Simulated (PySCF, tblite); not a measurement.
**C7H8FGaS: geometry, infrared bands and NMR shifts**

Wanted: the infrared bands and NMR shifts of C7H8FGaS (`Fc1c[c]([GaH2])sc1C1CC1`), by calculation.

Computed with tblite 0.8.0 and PySCF 2.14.0, with density-fitted response routines of our own, on a single molecule in the gas phase. Atoms are numbered from 0 throughout.

## Step 1: Starting geometry

18 atoms, charge 0, multiplicity 1; geometry from: force field or distance geometry start.

Bonds of the start (Å): F0–C1 1.39, C1–C2 1.36, C2–C3 1.37, C3–Ga4 2.11, C3–S5 1.91, S5–C6 1.87, C6–C7 1.46, C7–C8 1.51, C8–C9 1.51, C6–C1 1.35, C9–C7 1.53, C2–H10 1.10, Ga4–H11 1.69, Ga4–H12 1.49, C7–H13 1.12, C8–H14 1.11, C8–H15 1.09, C9–H16 1.09, C9–H17 1.13.

## Step 2: Geometry optimisation with GFN2-xTB

What the job is given:

```
{"job": {"kind": "relax", "xc": "GFN2-xTB", "basis": "xTB"}, "charge": 0, "multiplicity": 1}
F      0.102200    -2.621700    -0.495500
C      0.506300    -1.352200    -0.092900
C      1.817700    -1.012400    -0.063300
C      2.115300     0.261200     0.345500
Ga     4.072200     1.031200     0.476000
S      0.487700     1.148300     0.800900
C     -0.393400    -0.427400     0.314600
C     -1.847900    -0.423200     0.442800
C     -2.725200    -0.001300    -0.715600
C     -2.597300     0.916100     0.471200
H      2.615800    -1.706300    -0.380600
H      4.065400     2.632200    -0.076200
H      5.226600     0.198400     0.047500
H     -2.250000    -1.176000     1.169900
H     -3.666200    -0.575100    -0.806800
H     -2.225500     0.275300    -1.643000
H     -3.412800     1.045100     1.189900
H     -1.899800     1.794200     0.379400
```

Command:

```
$ OMP_NUM_THREADS=1 python probes_run.py task.json out
```

One launch serves the whole session: the jobs run in the order shown.

Standard output:

```text
step      E/eV     max force
  0    -765.38855    3.847
  1    -765.90743    2.607
  2    -766.16445    1.186
  3    -766.23846    0.898
  4    -766.28260    0.720
  5    -766.32477    0.579
  6    -766.36231    0.502
  7    -766.39460    0.401
  8    -766.41091    0.234
  9    -766.41695    0.147
 10    -766.42083    0.181
 11    -766.42490    0.209
 12    -766.42879    0.136
 13    -766.43169    0.122
 14    -766.43398    0.122
 15    -766.43629    0.137
 16    -766.43871    0.129
 17    -766.44095    0.116
 18    -766.44295    0.103
 19    -766.44483    0.115
 20    -766.44672    0.109
 21    -766.44865    0.120
 22    -766.45046    0.121
 23    -766.45211    0.123
 24    -766.45390    0.127
 25    -766.45625    0.131
 26    -766.45924    0.162
 27    -766.46249    0.134
 28    -766.46540    0.119
 29    -766.46774    0.111
 30    -766.46988    0.113
 31    -766.47199    0.098
 32    -766.47363    0.081
 33    -766.47482    0.076
 34    -766.47592    0.104
 35    -766.47704    0.097
 36    -766.47804    0.072
 37    -766.47888    0.060
 38    -766.47959    0.065
 39    -766.48031    0.091
 40    -766.48110    0.083
 41    -766.48201    0.101
 42    -766.48309    0.077
 43    -766.48463    0.089
 44    -766.48651    0.102
 45    -766.48836    0.111
 46    -766.49015    0.116
 47    -766.49207    0.099
 48    -766.49400    0.092
 49    -766.49574    0.098
 50    -766.49717    0.102
 51    -766.49859    0.094
 52    -766.50018    0.116
 53    -766.50247    0.114
 54    -766.50523    0.127
 55    -766.50760    0.122
 56    -766.50869    0.095
 57    -766.50977    0.080
 58    -766.51072    0.078
 59    -766.51184    0.081
 60    -766.51280    0.077
 61    -766.51363    0.072
 62    -766.51431    0.052
 63    -766.51478    0.044
 64    -766.51509    0.044
 65    -766.51541    0.044
 66    -766.51584    0.059
 67    -766.51650    0.071
 68    -766.51732    0.080
 69    -766.51820    0.077
 70    -766.51908    0.082
 71    -766.52011    0.077
 72    -766.52148    0.095
 73    -766.52327    0.110
 74    -766.52537    0.125
 75    -766.52777    0.167
 76    -766.53078    0.226
 77    -766.53422    0.170
 78    -766.53931    0.155
 79    -766.54274    0.103
 80    -766.54405    0.085
 81    -766.54532    0.086
 82    -766.54645    0.077
 83    -766.54763    0.088
 84    -766.54884    0.066
 85    -766.54966    0.053
 86    -766.55037    0.056
 87    -766.55109    0.065
 88    -766.55180    0.065
 89    -766.55256    0.058
 90    -766.55323    0.059
 91    -766.55394    0.062
 92    -766.55468    0.067
 93    -766.55551    0.059
 94    -766.55625    0.053
 95    -766.55682    0.057
 96    -766.55714    0.040
 97    -766.55736    0.029
 98    -766.55750    0.025
 99    -766.55763    0.030
100    -766.55778    0.036
101    -766.55800    0.030
102    -766.55815    0.025
103    -766.55826    0.023
104    -766.55834    0.019
105    -766.55840    0.019
106    -766.55847    0.019
107    -766.55856    0.024
108    -766.55867    0.026
109    -766.55878    0.022
110    -766.55887    0.022
111    -766.55896    0.019
112    -766.55904    0.018
113    -766.55911    0.017
114    -766.55916    0.017
115    -766.55921    0.017
116    -766.55925    0.014
117    -766.55929    0.012
118    -766.55931    0.012
119    -766.55933    0.013
120    -766.55936    0.014
121    -766.55941    0.016
122    -766.55946    0.019
123    -766.55953    0.021
124    -766.55959    0.017
125    -766.55964    0.016
126    -766.55969    0.018
127    -766.55975    0.017
128    -766.55983    0.020
129    -766.55993    0.025
130    -766.56004    0.027
131    -766.56015    0.027
132    -766.56025    0.026
133    -766.56035    0.024
134    -766.56044    0.023
135    -766.56051    0.023
136    -766.56059    0.022
137    -766.56067    0.020
138    -766.56075    0.021
139    -766.56082    0.016
140    -766.56086    0.015
141    -766.56089    0.014
142    -766.56093    0.014
143    -766.56097    0.017
144    -766.56101    0.016
145    -766.56104    0.009
```

Along the way: (not every step is listed)

```
step  energy from step 0 (eV)  largest force (eV/Å)
   0                   0.0000                3.8471
   1                  -0.5189                2.6066
   2                  -0.7759                1.1860
   3                  -0.8499                0.8984
   4                  -0.8940                0.7200
   5                  -0.9362                0.5790
   6                  -0.9738                0.5025
   7                  -1.0060                0.4005
   8                  -1.0224                0.2344
  21                  -1.0601                0.1202
  34                  -1.0874                0.1039
  47                  -1.1035                0.0986
  60                  -1.1242                0.0773
  73                  -1.1347                0.1099
  86                  -1.1618                0.0555
  99                  -1.1691                0.0301
 112                  -1.1705                0.0180
 125                  -1.1711                0.0164
 138                  -1.1722                0.0212
 140                  -1.1723                0.0152
 141                  -1.1723                0.0145
 142                  -1.1724                0.0142
 143                  -1.1724                0.0169
 144                  -1.1725                0.0162
 145                  -1.1725                0.0095
```

Distances of close pairs at the start and the end, largest changes first:

| bond | before (Å) | after (Å) | change (Å) |
| --- | --- | --- | --- |
| C3–S5 | 1.909 | 1.744 | -0.164 |
| S5–C6 | 1.870 | 1.730 | -0.140 |
| Ga4–H11 | 1.694 | 1.567 | -0.126 |
| C3–Ga4 | 2.107 | 1.984 | -0.123 |
| Ga4–H12 | 1.487 | 1.568 | +0.082 |
| C1–C2 | 1.355 | 1.408 | +0.053 |
| C9–H17 | 1.125 | 1.079 | -0.046 |
| F0–C1 | 1.392 | 1.348 | -0.043 |

The end geometry stands in the next job.

## Step 3: Vibrational analysis with GFN2-xTB

What the job is given:

```
{"job": {"kind": "ir", "xc": "GFN2-xTB", "basis": "xTB"}, "charge": 0, "multiplicity": 1}
F      0.026693    -2.794192     0.466226
C      0.492139    -1.540648     0.291811
C      1.867504    -1.244407     0.248244
C      2.113370     0.089444     0.061384
Ga     3.771722     1.167107    -0.094110
S      0.610219     0.966487    -0.058358
C     -0.340424    -0.464795     0.143996
C     -1.803299    -0.463049     0.145886
C     -2.557890     0.492270    -0.743331
C     -2.557965     0.702488     0.732670
H      2.640341    -1.989812     0.351460
H      3.621348     2.712124    -0.310083
H      5.195379     0.515505    -0.008040
H     -2.220700    -1.452878     0.287344
H     -3.458299     0.132886    -1.217042
H     -1.975147     1.167381    -1.351790
H     -3.458129     0.490353     1.288315
H     -1.975621     1.520053     1.129121
```

Standard output:

```text
mode    cm-1     km/mol
  1      38.4      0.30
  2      47.2      0.00
  3      59.9      0.05
  4     114.5      0.00
  5     138.4      2.47
  6     148.2      1.39
  7     237.7     17.20
  8     238.7      2.91
  9     270.5      2.33
 10     359.9      0.99
 11     382.0     92.91
 12     424.0    189.03
 13     470.4     11.72
 14     490.2      8.83
 15     490.5     12.06
 16     581.3      2.61
 17     632.8     13.95
 18     669.0    193.99
 19     681.0    242.79
 20     801.2      1.28
 21     804.8      9.76
 22     858.5     39.45
 23     864.2      2.30
 24     938.0     22.61
 25     947.3      1.08
 26     986.6     31.21
 27    1053.4     44.02
 28    1070.8      1.64
 29    1071.8     12.26
 30    1083.5      0.75
 31    1114.2      3.45
 32    1152.8      0.63
 33    1202.9      1.39
 34    1249.2      4.52
 35    1355.3     57.44
 36    1367.7     68.30
 37    1427.6      1.55
 38    1440.8     41.10
 39    1476.5      0.43
 40    1571.3     78.63
 41    1615.0    249.01
 42    1663.6    678.68
 43    3050.8      8.11
 44    3089.3      5.32
 45    3089.9     12.51
 46    3093.5     20.46
 47    3098.2      1.55
 48    3116.9     59.18
```

The strongest bands and the atoms that carry them (share of the mass-weighted mode):

| cm⁻¹ | km/mol | atoms |
| --- | --- | --- |
| 382 | 92.9 | H12 42 %, H11 37 % |
| 424 | 189.0 | H11 43 %, H12 40 % |
| 669 | 194.0 | H11 24 %, C2 19 %, S5 17 %, H12 17 % |
| 681 | 242.8 | H12 30 %, H11 27 %, S5 13 %, C2 13 % |
| 1368 | 68.3 | C1 50 %, C2 20 % |
| 1571 | 78.6 | C6 40 %, C1 37 % |
| 1615 | 249.0 | H12 52 %, H11 45 % |
| 1664 | 678.7 | H11 53 %, H12 45 % |

## Step 4: Nuclear shieldings: PBE0/pcSseg-1

The job, as its differences from that of step 3:

```diff
@@ -1,2 +1,2 @@
-{"job": {"kind": "ir", "xc": "GFN2-xTB", "basis": "xTB"}, "charge": 0, "multiplicity": 1}
+{"job": {"kind": "nmr", "xc": "PBE0", "basis": "pcSseg-1"}, "charge": 0, "multiplicity": 1}
 F      0.026693    -2.794192     0.466226
```

Method: GIAO PBE0/pcSseg-1 NMR shielding, non-relativistic, gas phase.

Standard output:

```text
coarse grid: 75072 points
cycle   1  E = -2693.2077668849  dE =  1.197e+00  |g| = 1.057e+00  |ddm| = 4.412e+00
cycle   2  E = -2693.1405258412  dE =  6.724e-02  |g| = 1.255e+00  |ddm| = 1.405e+00
cycle   3  E = -2693.3168043070  dE = -1.763e-01  |g| = 9.607e-02  |ddm| = 8.795e-01
cycle   4  E = -2693.3176969089  dE = -8.926e-04  |g| = 6.035e-02  |ddm| = 1.425e-01
cycle   5  E = -2693.3185256394  dE = -8.287e-04  |g| = 1.392e-02  |ddm| = 7.438e-02
cycle   6  E = -2693.3185682639  dE = -4.262e-05  |g| = 6.278e-03  |ddm| = 1.975e-02
cycle   7  E = -2693.3185769179  dE = -8.654e-06  |g| = 8.619e-04  |ddm| = 6.779e-03
final grid: 158072 points
cycle   8  E = -2693.3186224568  dE =  3.528e-07  |g| = 1.467e-03  |ddm| = 3.107e-03
cycle   9  E = -2693.3186208161  dE =  1.641e-06  |g| = 2.852e-03  |ddm| = 4.988e-03
cycle  10  E = -2693.3186230324  dE = -2.216e-06  |g| = 1.784e-04  |ddm| = 3.328e-03
cycle  11  E = -2693.3186230402  dE = -7.772e-09  |g| = 4.653e-05  |ddm| = 2.394e-04
cycle  12  E = -2693.3186230408  dE = -5.821e-10  |g| = 9.446e-06  |ddm| = 6.122e-05
converged SCF energy = -2693.3186230408

GIAO shielding tensors (ppm)
atom      isotropic    diamagn.    paramagn.     s11        s22        s33       span
  0 F      320.337     475.520    -155.183    223.807    319.056    418.148    194.341
  1 C       21.009     248.850    -227.840    -40.916     41.603     62.340    103.256
  2 C       53.845     256.464    -202.618    -18.372     40.571    139.337    157.708
  3 C       37.833     265.094    -227.261    -54.574      2.578    165.496    220.070
  4 Ga    1239.354    2635.402   -1396.048   1065.769   1246.062   1406.231    340.462
  5 S      282.925    1059.620    -776.696    132.589    308.812    407.374    274.786
  6 C       34.796     265.489    -230.692    -18.236     -0.156    122.780    141.016
  7 C      174.325     242.628     -68.303    134.237    169.663    219.073     84.836
  8 C      169.079     253.503     -84.424    129.499    172.341    205.398     75.899
  9 C      169.194     254.124     -84.930    129.829    172.383    205.370     75.541
 10 H       24.246      31.083      -6.837     20.407     24.929     27.402      6.994
 11 H       25.464      26.779      -1.315     20.044     21.761     34.586     14.542
 12 H       25.259      26.446      -1.187     20.250     20.305     35.223     14.973
 13 H       29.337      31.424      -2.087     20.915     28.706     38.391     17.477
 14 H       30.464      29.798       0.666     24.375     26.193     40.823     16.448
 15 H       31.015      31.521      -0.506     24.372     30.720     37.954     13.581
 16 H       30.468      29.818       0.650     24.376     26.197     40.831     16.456
 17 H       31.019      31.605      -0.586     24.373     30.718     37.966     13.593
```

Wall time 2 min (1 thread of Arm Neoverse N1, shared host); peak memory 1.1 GiB.

Shifts follow as δ = σ(reference) − σ, with reference shieldings (ppm) from runs at the same level and on the same kind of geometry: 1H TMS 31.72, 13C TMS 186.9, 19F CFCl3 170.9, 33S CS2 504. The references are single molecules in the gas phase, so shifts against H2O, NH3, PH3, H3PO4 or CFCl3 are not on the usual liquid scales and can be off by tens of ppm. Atoms listed in one row are averaged.

```
   atoms                                          environment  σ (ppm)  δ (ppm)
      C1                     aromatic carbon bearing fluorine     21.0    165.9
      C6  substituted aromatic carbon next to the ring sulfur     34.8    152.1
      C3  substituted aromatic carbon next to the ring sulfur     37.8    149.1
      C2                                          aromatic CH     53.8    133.1
  C8, C9                           three-membered-ring carbon    169.1     17.8
      C7                           three-membered-ring carbon    174.3     12.6
     H10                           hydrogen on an aromatic CH    24.25     7.47
H11, H12                         hydrogen on a Ga bonded to C    25.36     6.36
     H13             hydrogen on a three-membered-ring carbon    29.34     2.38
H14, H16             hydrogen on a three-membered-ring carbon    30.47     1.25
H15, H17             hydrogen on a three-membered-ring carbon    31.02     0.70
      F0                                        aryl fluorine    320.3   -149.4
     Ga4                                  Ga bonded to C, 2 H     1239        –
      S5                                 aromatic ring sulfur      283      221
```

Charges from the same density, by scheme (e):

| atoms | Mulliken | IAO | Hirshfeld | ESP fit |
| --- | --- | --- | --- | --- |
| F0 | -0.28 | -0.27 | -0.08 | -0.21 |
| C1 | 0.40 | 0.24 | 0.06 | 0.43 |
| C2 | -0.03 | -0.19 | -0.09 | -0.36 |
| C3 | -0.67 | -0.43 | -0.17 | -0.25 |
| Ga4 | 0.63 | 0.51 | 0.40 | 0.70 |
| S5 | 0.31 | 0.33 | 0.11 | 0.03 |
| C6 | -0.42 | -0.17 | -0.03 | -0.24 |
| C7 | -0.18 | -0.14 | -0.05 | -0.04 |
| C8, C9 | -0.17 | -0.29 | -0.09 | -0.27 |

Mayer bond orders: F0–C1 0.96, C1–C2 1.32, C2–C3 1.52, C3–Ga4 0.73, C3–S5 1.12, S5–C6 1.14, C6–C7 1.00, C7–C8 0.93, C8–C9 0.97, C6–C1 1.49, C9–C7 0.93.

Ring of atoms C1, C2, C3, S5, C6: NICS(0) -12.9, NICS(1) -10.6, NICS(1)zz -22.6 ppm (means of both faces).

Ring of atoms C7, C8, C9: NICS(0) -42.0, NICS(1) -7.6, NICS(1)zz -24.4 ppm (means of both faces).

In rings of three or four atoms NICS is ruled by the nearby σ bonds, so it says little on aromaticity.

## Step 5: Outcome

| quantity | value |
| --- | --- |
| strongest single infrared mode (GFN2-xTB) | 1664 cm⁻¹, 679 km/mol |
| zero-point energy (GFN2-xTB) | 74.5 kcal/mol |
| 13C shifts against TMS (PBE0/pcSseg-1, means over atoms taken as alike) | 165.9, 152.1, 149.1, 133.1, 17.8, 12.6 ppm |
| 1H shifts against TMS (PBE0/pcSseg-1, means over atoms taken as alike) | 7.47, 6.36, 2.38, 1.25, 0.70 ppm |
| 19F shifts against CFCl3 (PBE0/pcSseg-1) | -149.4 ppm |
| 33S shifts against CS2 (PBE0/pcSseg-1) | 221 ppm |
| shieldings of Ga (PBE0/pcSseg-1) | Ga4 1239.4 ppm |

What this shows: Over 145 steps the energy fell by 1.172 eV; of the close pairs, C3–S5 changed most, 1.909 to 1.744 Å. All 48 modes are real, so the xTB geometry is a minimum. The strongest single mode, at 1664 cm⁻¹, moves mainly H11 and H12. Unscaled tight-binding wavenumbers are off by several per cent, some by more. Its intensities can rank the bands wrongly. At PBE0/pcSseg-1: Shielding is most anisotropic at Ga4 (span 340 ppm, paramagnetic term -1396 ppm). NICS(1)zz of -23 ppm above the planar ring from C1 marks a diatropic (aromatic) ring current. Spin-orbit coupling is left out, which matters for shieldings and couplings at and beside the heavy atoms.
